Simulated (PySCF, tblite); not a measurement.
# C₅H₁₆GeOSi: geometry, infrared bands and NMR shifts

Aim: predict the infrared bands and NMR shifts of C₅H₁₆GeOSi (`C[CH2][Ge@H]([CH2][SiH3])[CH2]OC`).

The runs use tblite 0.8.0 and PySCF 2.14.0, with density-fitted response routines of our own; the level of theory stands in each step. All values are computed, except where a source is named. Atoms are numbered from 0 throughout.

## Step 1: The molecule as given

24 atoms, charge 0, multiplicity 1; geometry from: force field or distance geometry start.

Bonds of the start (Å): C0–C1 1.52, C1–Ge2 1.97, Ge2–C3 1.94, C3–Si4 1.86, Ge2–C5 1.93, C5–O6 1.42, O6–C7 1.42, C0–H8 1.11, C0–H9 1.10, C0–H10 1.12, C1–H11 1.10, C1–H12 1.10, Ge2–H13 1.55, C3–H14 1.12, C3–H15 1.12, Si4–H16 1.47, Si4–H17 1.47, Si4–H18 1.47, C5–H19 1.12, C5–H20 1.12, C7–H21 1.11, C7–H22 1.11, C7–H23 1.10.

## Step 2: Optimising the geometry with GFN2-xTB

Job settings and geometry (Å):

```
{"job": {"kind": "relax", "xc": "GFN2-xTB", "basis": "xTB"}, "charge": 0, "multiplicity": 1}
C     -1.403100     1.804800    -0.279400
C     -0.938600     0.801300    -1.320300
Ge     0.053000    -0.664900    -0.453100
C     -1.045700    -1.522300     0.894400
Si    -2.591900    -2.232600     0.133300
C      1.653600     0.031500     0.371000
O      2.417800     0.710800    -0.607500
C      3.584600     1.241200    -0.001200
H     -1.949000     2.627600    -0.788100
H     -0.550700     2.236500     0.273100
H     -2.104800     1.321300     0.442100
H     -0.267600     1.294900    -2.038700
H     -1.810900     0.380000    -1.845300
H      0.442500    -1.702500    -1.537500
H     -1.326300    -0.784400     1.685900
H     -0.465100    -2.351200     1.378200
H     -2.218900    -3.165000    -0.941300
H     -3.402500    -1.144100    -0.432200
H     -3.372200    -2.936100     1.156500
H      2.227600    -0.829400     0.798200
H      1.347100     0.727000     1.196300
H      3.321700     1.986800     0.779500
H      4.223000     0.437800     0.432100
H      4.164700     1.750700    -0.785600
```

Started as:

```sh
> OMP_NUM_THREADS=1 python probes_run.py task.json out
```

The driver reads the jobs from task.json and runs them one after another.

The log of the run:

```text
step      E/eV     max force
  0    -722.20428    1.468
  1    -722.32432    0.625
  2    -722.36123    0.416
  3    -722.37281    0.305
  4    -722.38668    0.205
  5    -722.39430    0.164
  6    -722.40148    0.208
  7    -722.40572    0.162
  8    -722.40955    0.159
  9    -722.41291    0.129
 10    -722.41590    0.102
 11    -722.41831    0.097
 12    -722.42049    0.099
 13    -722.42263    0.108
 14    -722.42486    0.108
 15    -722.42741    0.092
 16    -722.43039    0.115
 17    -722.43349    0.107
 18    -722.43605    0.094
 19    -722.43779    0.088
 20    -722.43906    0.068
 21    -722.44013    0.071
 22    -722.44101    0.092
 23    -722.44175    0.086
 24    -722.44243    0.060
 25    -722.44310    0.064
 26    -722.44379    0.074
 27    -722.44448    0.090
 28    -722.44520    0.081
 29    -722.44591    0.064
 30    -722.44650    0.059
 31    -722.44691    0.063
 32    -722.44720    0.051
 33    -722.44745    0.034
 34    -722.44768    0.033
 35    -722.44788    0.034
 36    -722.44806    0.034
 37    -722.44826    0.042
 38    -722.44853    0.047
 39    -722.44886    0.046
 40    -722.44923    0.046
 41    -722.44956    0.041
 42    -722.44983    0.038
 43    -722.45007    0.038
 44    -722.45029    0.034
 45    -722.45051    0.033
 46    -722.45071    0.036
 47    -722.45090    0.031
 48    -722.45108    0.030
 49    -722.45124    0.027
 50    -722.45135    0.020
 51    -722.45141    0.019
 52    -722.45146    0.016
 53    -722.45151    0.018
 54    -722.45156    0.016
 55    -722.45161    0.015
 56    -722.45165    0.018
 57    -722.45169    0.016
 58    -722.45174    0.014
 59    -722.45179    0.015
 60    -722.45184    0.016
 61    -722.45190    0.017
 62    -722.45198    0.023
 63    -722.45206    0.020
 64    -722.45213    0.020
 65    -722.45218    0.020
 66    -722.45223    0.022
 67    -722.45230    0.031
 68    -722.45240    0.033
 69    -722.45249    0.024
 70    -722.45256    0.016
 71    -722.45261    0.019
 72    -722.45267    0.020
 73    -722.45272    0.018
 74    -722.45277    0.013
 75    -722.45281    0.013
 76    -722.45286    0.019
 77    -722.45292    0.025
 78    -722.45297    0.019
 79    -722.45300    0.012
 80    -722.45302    0.011
 81    -722.45303    0.013
 82    -722.45306    0.017
 83    -722.45308    0.014
 84    -722.45310    0.013
 85    -722.45312    0.013
 86    -722.45314    0.012
 87    -722.45316    0.016
 88    -722.45318    0.013
 89    -722.45321    0.011
 90    -722.45322    0.011
 91    -722.45323    0.011
 92    -722.45325    0.010
 93    -722.45328    0.014
 94    -722.45332    0.017
 95    -722.45336    0.013
 96    -722.45339    0.009
```

Along the way: (not every step is listed)

```csv
step,energy from step 0 (eV),largest force (eV/Å)
0,0.0000,1.4682
1,-0.1200,0.6254
2,-0.1569,0.4157
3,-0.1685,0.3051
4,-0.1824,0.2052
5,-0.1900,0.1642
6,-0.1972,0.2083
7,-0.2014,0.1623
8,-0.2053,0.1595
16,-0.2261,0.1150
24,-0.2381,0.0595
32,-0.2429,0.0514
40,-0.2449,0.0455
48,-0.2468,0.0296
56,-0.2474,0.0182
64,-0.2478,0.0200
72,-0.2484,0.0201
80,-0.2487,0.0112
88,-0.2489,0.0131
91,-0.2489,0.0112
92,-0.2490,0.0104
93,-0.2490,0.0144
94,-0.2490,0.0174
95,-0.2491,0.0134
96,-0.2491,0.0095
```

Close pairs (by a distance rule), those that changed most:

```csv
bond,before (Å),after (Å),change (Å)
Ge2–C5,1.930,1.998,+0.068
Ge2–C3,1.939,1.988,+0.049
Ge2–H13,1.551,1.518,-0.033
C3–H15,1.122,1.089,-0.032
C3–Si4,1.864,1.896,+0.032
C3–H14,1.118,1.090,-0.028
C0–H10,1.117,1.089,-0.027
C5–H20,1.122,1.099,-0.023
```

The end geometry stands in the next job.

## Step 3: Vibrational analysis with GFN2-xTB

Job settings and geometry (Å):

```
{"job": {"kind": "ir", "xc": "GFN2-xTB", "basis": "xTB"}, "charge": 0, "multiplicity": 1}
C     -1.434722     1.845771    -0.332749
C     -0.851538     0.833899    -1.308604
Ge     0.070672    -0.672384    -0.396659
C     -1.100934    -1.628466     0.893750
Si    -2.708186    -2.286503     0.132568
C      1.700385     0.031428     0.520006
O      2.371176     0.737693    -0.501299
C      3.594616     1.284253    -0.087196
H     -1.908571     2.670327    -0.863541
H     -0.651222     2.257649     0.300906
H     -2.182176     1.376684     0.305656
H     -0.126025     1.324419    -1.957183
H     -1.642362     0.437767    -1.947336
H      0.560670    -1.649494    -1.449496
H     -1.336017    -0.948576     1.712554
H     -0.537466    -2.453351     1.328152
H     -2.411257    -3.175756    -0.991451
H     -3.535932    -1.169341    -0.330217
H     -3.439023    -3.025093     1.168117
H      2.336747    -0.769623     0.919190
H      1.462629     0.700001     1.359259
H      3.452279     1.998772     0.734222
H      4.285400     0.500068     0.248704
H      4.019123     1.799619    -0.947023
```

The log of the run:

```text
mode    cm-1     km/mol
  1      22.6      0.32
  2      43.1      0.05
  3      55.4      0.46
  4      61.6      1.08
  5      82.7      3.50
  6     107.1      1.08
  7     121.8      0.30
  8     140.4      1.10
  9     169.4      0.88
 10     199.2      7.80
 11     226.2      3.12
 12     242.4      4.09
 13     266.3      6.82
 14     331.2      8.84
 15     472.3      5.30
 16     489.6     13.93
 17     538.2      4.00
 18     585.1    127.35
 19     616.5     54.61
 20     633.9    130.98
 21     642.0     14.73
 22     715.9    165.51
 23     721.9     78.51
 24     764.3     41.02
 25     780.6    104.41
 26     786.9    164.15
 27     789.3    152.54
 28     797.2    517.30
 29     960.3      5.90
 30     972.4     30.91
 31     995.7      2.41
 32    1006.7      6.43
 33    1070.9      6.28
 34    1095.6    158.49
 35    1100.6      3.71
 36    1135.6      0.67
 37    1153.4      3.77
 38    1187.1     25.87
 39    1232.6      6.78
 40    1253.4      2.14
 41    1263.9     10.70
 42    1406.8      2.85
 43    1409.6      1.35
 44    1436.3      0.62
 45    1458.4      1.53
 46    1469.6      4.41
 47    1479.7      4.44
 48    1493.8      1.88
 49    1501.8      1.36
 50    1508.0      1.95
 51    1892.7    443.25
 52    2231.6    390.05
 53    2240.8    265.14
 54    2255.9    278.28
 55    2833.9     83.08
 56    2871.9     47.41
 57    2887.4     58.92
 58    2912.3     66.09
 59    2960.5     43.62
 60    2964.1     40.31
 61    2975.1     22.01
 62    2982.3     23.37
 63    3006.4     60.05
 64    3010.5     51.45
 65    3019.7     28.41
 66    3021.6     27.73
```

Which atoms move in the most intense modes:

```csv
cm⁻¹,km/mol,atoms
716,165.5,"H13 22 %, H11 17 %, H12 16 %"
787,164.2,"H17 47 %, H16 25 %"
797,517.3,"H18 33 %, H17 29 %, Si4 16 %, H16 13 %"
1096,158.5,"H14 26 %, H15 24 %, O6 17 %, C3 15 %"
1893,443.2,H13 99 %
2232,390.1,H18 94 %
2241,265.1,H17 94 %
2256,278.3,H16 97 %
```

## Step 4: Nuclear shieldings: PBE0/pcSseg-1

The job, as its differences from that of step 3:

```diff
@@ -1,2 +1,2 @@
-{"job": {"kind": "ir", "xc": "GFN2-xTB", "basis": "xTB"}, "charge": 0, "multiplicity": 1}
+{"job": {"kind": "nmr", "xc": "PBE0", "basis": "pcSseg-1"}, "charge": 0, "multiplicity": 1}
 C     -1.434722     1.845771    -0.332749
```

Method: GIAO PBE0/pcSseg-1 NMR shielding, non-relativistic, gas phase.

The log of the run:

```text
coarse grid: 84464 points
cycle   1  E = -2640.7564135953  dE = -2.833e-01  |g| = 1.054e+00  |ddm| = 4.233e+00
cycle   2  E = -2640.6611424033  dE =  9.527e-02  |g| = 1.234e+00  |ddm| = 1.494e+00
cycle   3  E = -2640.8815302368  dE = -2.204e-01  |g| = 1.647e-01  |ddm| = 9.966e-01
cycle   4  E = -2640.8856207063  dE = -4.090e-03  |g| = 6.621e-02  |ddm| = 1.288e-01
cycle   5  E = -2640.8862272365  dE = -6.065e-04  |g| = 9.194e-03  |ddm| = 4.640e-02
cycle   6  E = -2640.8862457519  dE = -1.852e-05  |g| = 2.462e-03  |ddm| = 1.118e-02
cycle   7  E = -2640.8862471601  dE = -1.408e-06  |g| = 7.954e-04  |ddm| = 2.926e-03
final grid: 178168 points
cycle   8  E = -2640.8861718056  dE = -1.000e-07  |g| = 1.053e-03  |ddm| = 3.748e-03
cycle   9  E = -2640.8861715464  dE =  2.592e-07  |g| = 1.454e-03  |ddm| = 2.240e-03
cycle  10  E = -2640.8861720879  dE = -5.416e-07  |g| = 6.850e-05  |ddm| = 1.322e-03
cycle  11  E = -2640.8861720890  dE = -1.065e-09  |g| = 2.150e-05  |ddm| = 8.194e-05
cycle  12  E = -2640.8861720891  dE = -7.913e-11  |g| = 5.750e-06  |ddm| = 1.675e-05
converged SCF energy = -2640.8861720891

GIAO shielding tensors (ppm)
atom      isotropic    diamagn.    paramagn.     s11        s22        s33       span
  0 C      176.744     248.948     -72.204    170.383    172.377    187.472     17.088
  1 C      179.769     252.394     -72.625    173.635    175.240    190.432     16.798
  2 Ge    1389.835    2757.455   -1367.620   1308.651   1419.502   1441.351    132.700
  3 C      200.357     256.756     -56.398    196.964    200.405    203.702      6.737
  4 Si     424.396     879.037    -454.640    398.998    405.648    468.542     69.545
  5 C      119.925     253.860    -133.935     76.702     95.690    187.383    110.681
  6 O      329.037     401.694     -72.657    312.798    329.010    345.305     32.507
  7 C      121.736     241.938    -120.203     89.808     90.814    184.585     94.777
  8 H       30.321      29.040       1.282     25.106     26.881     38.978     13.872
  9 H       30.665      32.830      -2.164     25.105     30.442     36.449     11.344
 10 H       30.714      32.413      -1.698     25.105     30.916     36.122     11.017
 11 H       30.457      32.998      -2.541     25.552     28.509     37.311     11.759
 12 H       30.826      32.828      -2.001     26.236     28.596     37.647     11.411
 13 H       27.405      32.175      -4.770     21.002     22.596     38.615     17.613
 14 H       31.834      33.997      -2.163     26.210     30.092     39.200     12.989
 15 H       31.956      32.073      -0.117     25.218     29.799     40.851     15.633
 16 H       27.840      28.729      -0.890     24.042     26.171     33.306      9.264
 17 H       27.810      29.146      -1.336     23.312     27.712     32.406      9.094
 18 H       27.535      27.630      -0.096     23.579     24.861     34.163     10.583
 19 H       28.390      33.734      -5.344     24.105     28.965     32.102      7.997
 20 H       28.264      34.919      -6.655     24.543     28.956     31.294      6.751
 21 H       28.472      28.682      -0.210     24.361     26.268     34.786     10.425
 22 H       28.464      27.825       0.639     24.445     25.927     35.021     10.576
 23 H       27.802      27.980      -0.179     23.494     24.873     35.037     11.543
```

It took 1.9 min on 1 thread of Arm Neoverse N1, shared host; peak memory 1.1 GiB.

The references, computed at this level on geometries of the same kind, shield at (ppm): ¹H TMS 31.72, ¹³C TMS 186.9, ²⁹Si TMS 349.2, ¹⁷O H2O 336.1, ⁷³Ge GeMe4 1331. Their shielding less the atom's gives the shift. The references are single molecules in the gas phase, so shifts against H2O, NH3, PH3, H3PO4 or CFCl3 are not on the usual liquid scales and can be off by tens of ppm. Atoms listed in one row are averaged.

```
        atoms                                 environment  σ (ppm)  δ (ppm)
           C5                  sp3 CH2 bonded to Ge and O    119.9     67.0
           C7                   methyl carbon bonded to O    121.7     65.2
           C0                               methyl carbon    176.7     10.2
           C1                        sp3 CH2 bonded to Ge    179.8      7.2
           C3                 sp3 CH2 bonded to Ge and Si    200.4    -13.4
          H13       hydrogen on a germanium bonded to 3 C    27.40     4.31
H16, H17, H18           hydrogen on a silicon bonded to C    27.73     3.99
H21, H22, H23     hydrogen on a methyl carbon bonded to O    28.25     3.47
          H20   hydrogen on an sp3 CH2 bonded to Ge and O    28.26     3.45
          H19   hydrogen on an sp3 CH2 bonded to Ge and O    28.39     3.33
          H11         hydrogen on an sp3 CH2 bonded to Ge    30.46     1.26
  H8, H9, H10                 hydrogen on a methyl carbon    30.57     1.15
          H12         hydrogen on an sp3 CH2 bonded to Ge    30.83     0.89
          H14  hydrogen on an sp3 CH2 bonded to Ge and Si    31.83    -0.12
          H15  hydrogen on an sp3 CH2 bonded to Ge and Si    31.96    -0.24
          Ge2                  germanium bonded to 3 C, H     1390      -59
          Si4                    silicon bonded to C, 3 H    424.4    -75.2
           O6                                ether oxygen    329.0      7.0
```

The run also stored atomic charges by several schemes (e):

| atoms | Mulliken | IAO | Hirshfeld | ESP fit |
| --- | --- | --- | --- | --- |
| C0 | -0.28 | -0.41 | -0.12 | -0.24 |
| C1 | -0.51 | -0.49 | -0.15 | 0.04 |
| Ge2 | 0.61 | 0.78 | 0.37 | 0.24 |
| C3 | -0.80 | -0.79 | -0.24 | -0.31 |
| Si4 | 0.50 | 0.61 | 0.30 | 0.40 |
| C5 | -0.22 | -0.29 | -0.08 | -0.02 |
| O6 | -0.53 | -0.39 | -0.14 | -0.23 |
| C7 | -0.01 | -0.20 | -0.04 | -0.25 |

Mayer bond orders: C0–C1 1.03, C1–Ge2 0.97, Ge2–C3 0.94, C3–Si4 0.91, Ge2–C5 0.90, C5–O6 0.89, O6–C7 0.93.

## Step 5: What came out

| quantity | value |
| --- | --- |
| strongest single infrared mode (GFN2-xTB) | 797 cm⁻¹, 517 km/mol |
| zero-point energy (GFN2-xTB) | 118.7 kcal/mol |
| ¹³C shifts against TMS (PBE0/pcSseg-1) | 67.0, 65.2, 10.2, 7.2, -13.4 ppm |
| ¹H shifts against TMS (PBE0/pcSseg-1, means over atoms taken as alike) | 4.31, 3.99, 3.47, 3.45, 3.33, 1.26, 1.15, 0.89, -0.12, -0.24 ppm |
| ⁷³Ge shifts against GeMe4 (PBE0/pcSseg-1) | -59 ppm |
| ²⁹Si shifts against TMS (PBE0/pcSseg-1) | -75.2 ppm |
| ¹⁷O shifts against H2O (PBE0/pcSseg-1) | 7.0 ppm |

**Reading.** The optimisation took 96 steps and gained 0.249 eV; among the close pairs (by a distance rule), Ge2–C5 changed most, from 1.930 to 1.998 Å. No mode is imaginary among the 66: a minimum at this level. The strongest single mode, at 797 cm⁻¹, is carried by H18, H17, Si4, H16. GFN2-xTB is a fitted tight-binding method: band positions and strengths are rough. Its intensities can rank the bands wrongly. The most deshielded carbon is C5 (sp3 CH2 bonded to Ge and O), at 67.0 ppm: deshielded by the electronegative neighbour. At PBE0/pcSseg-1: Shielding is most anisotropic at Ge2 (span 133 ppm, paramagnetic term -1368 ppm). Spin-orbit coupling is left out, which matters for shieldings and couplings at and beside the heavy atoms.
